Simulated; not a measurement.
# V6O13: the cost of one run

Method: DFT PBE, scalar-relativistic, plane waves, PAW.

**1. The structure to begin with**

Symmetry: C2/m, No. 12, monoclinic system. Conventional cell: a = 11.929 Å, b = 3.682 Å, c = 10.249 Å, α = 90.00°, β = 100.71°, γ = 90.00°. Around V (site symmetry m) lie 5 O at 1.64 to 1.99 Å. V (site symmetry m) has 6 O at 1.76 to 2.07 Å as nearest neighbours. Around V (site symmetry m) lie 5 O at 1.66 to 2.09 Å. O (site symmetry 2/m) is surrounded by 2 V at 1.76 Å. Around O (site symmetry m) lie 2 V at 1.79 to 1.88 Å. O (site symmetry m) is surrounded by 2 V at 1.64 to 2.02 Å. O (site symmetry m) has 3 V at 1.91 to 1.99 Å as nearest neighbours. Around O (site symmetry m) lie 3 V at 1.93 to 2.09 Å. Only part of the 10 independent sites is listed.

Structure file:

```
CELL_PARAMETERS angstrom
5.96430 -1.84114 0.00266
5.96430 1.84114 0.00266
-1.90845 0.00000 10.07008
ATOMIC_POSITIONS crystal
V 0.70885 0.70885 0.36046
V 0.29115 0.29115 0.63954
V 0.35331 0.35331 0.00263
V 0.64669 0.64669 0.99737
V 0.41144 0.41144 0.36056
V 0.58856 0.58856 0.63944
O 0.50000 0.50000 0.00000
O 0.56349 0.56349 0.40631
O 0.43651 0.43651 0.59369
O 0.67569 0.67569 0.19745
O 0.32431 0.32431 0.80255
O 0.87862 0.87862 0.38408
O 0.12138 0.12138 0.61592
O 0.24649 0.24649 0.40315
O 0.75351 0.75351 0.59685
O 0.17989 0.17989 0.00090
O 0.82011 0.82011 0.99910
O 0.38695 0.38695 0.19529
O 0.61305 0.61305 0.80471
```

An earlier run at PBE left this cell at 11.641 Å³/atom and 0.00 GPa (10×10×4 mesh).

**2. Field gradients and densities at the nuclei**

The input, input.yaml:

```yaml
crystal:
  lattice:
    - [5.9643001809, -1.8411382507, 0.0026642941]
    - [5.9643001809, 1.8411382507, 0.0026642941]
    - [-1.9084453886, 0.0, 10.070078851]
  atoms:
    - { symbol: V, position: [0.7088460348, 0.7088460348, 0.3604553131], spin: 0.5 }
    - { symbol: V, position: [0.2911539652, 0.2911539652, 0.6395446869], spin: 0.5 }
    - { symbol: V, position: [0.3533073295, 0.3533073295, 1.0026306874], spin: 0.81 }
    - { symbol: V, position: [0.6466926705, 0.6466926705, -0.0026306874], spin: 0.81 }
    - { symbol: V, position: [0.4114355479, 0.4114355479, 0.3605602379], spin: 0.41 }
    - { symbol: V, position: [0.5885644521, 0.5885644521, 0.6394397621], spin: 0.41 }
    - { symbol: O, position: [0.5, 0.5, 0.0] }
    - { symbol: O, position: [0.5634904379, 0.5634904379, 0.4063070129] }
    - { symbol: O, position: [0.4365095621, 0.4365095621, 0.5936929871] }
    - { symbol: O, position: [0.6756876043, 0.6756876043, 0.1974461991] }
    - { symbol: O, position: [0.3243123957, 0.3243123957, 0.8025538009] }
    - { symbol: O, position: [0.8786156405, 0.8786156405, 0.3840840782] }
    - { symbol: O, position: [0.1213843595, 0.1213843595, 0.6159159218] }
    - { symbol: O, position: [0.2464930998, 0.2464930998, 0.4031536435] }
    - { symbol: O, position: [0.7535069002, 0.7535069002, 0.5968463565] }
    - { symbol: O, position: [0.1798859163, 0.1798859163, 0.000898308] }
    - { symbol: O, position: [0.8201140837, 0.8201140837, 0.999101692] }
    - { symbol: O, position: [0.3869461769, 0.3869461769, 0.195294457] }
    - { symbol: O, position: [0.6130538231, 0.6130538231, 0.804705543] }
basis:
  ecutwfc: 420
  ecutrho_ratio: 4
kpoints:
  mp_grid: { grid: [10, 10, 4] }
hamiltonian:
  xc: pbe
scf:
  occupations: { method: gaussian, width: 0.05 }
  lower_state_search: "off"
output:
  forces: true
  stress: true
  eigenvalues: true
  populations: true
  efg:
    contact_densities: true
    quadrupole_moments_barn: { O: -0.02558, V: -0.052 }
magnetization:
  spin_polarized: true
checkpoint:
  read: start.run
  write: ck
  compress: false
  write_wavefunctions: false
  write_every: 100000
```

start.run is the folder with the converged state of an earlier run on this cell.

Command:

```
$ dft run input.yaml --threads 8 --pin off --max-ram 22528MiB --backend cpu --events-out ev --progress --plain --runs-dir out
```

**Question.** How long does this run take on 8 threads of AMD EPYC 7R43 (Zen 3), shared host, and how much memory does it need?

About 53 s, with a peak of 3.4 GiB.
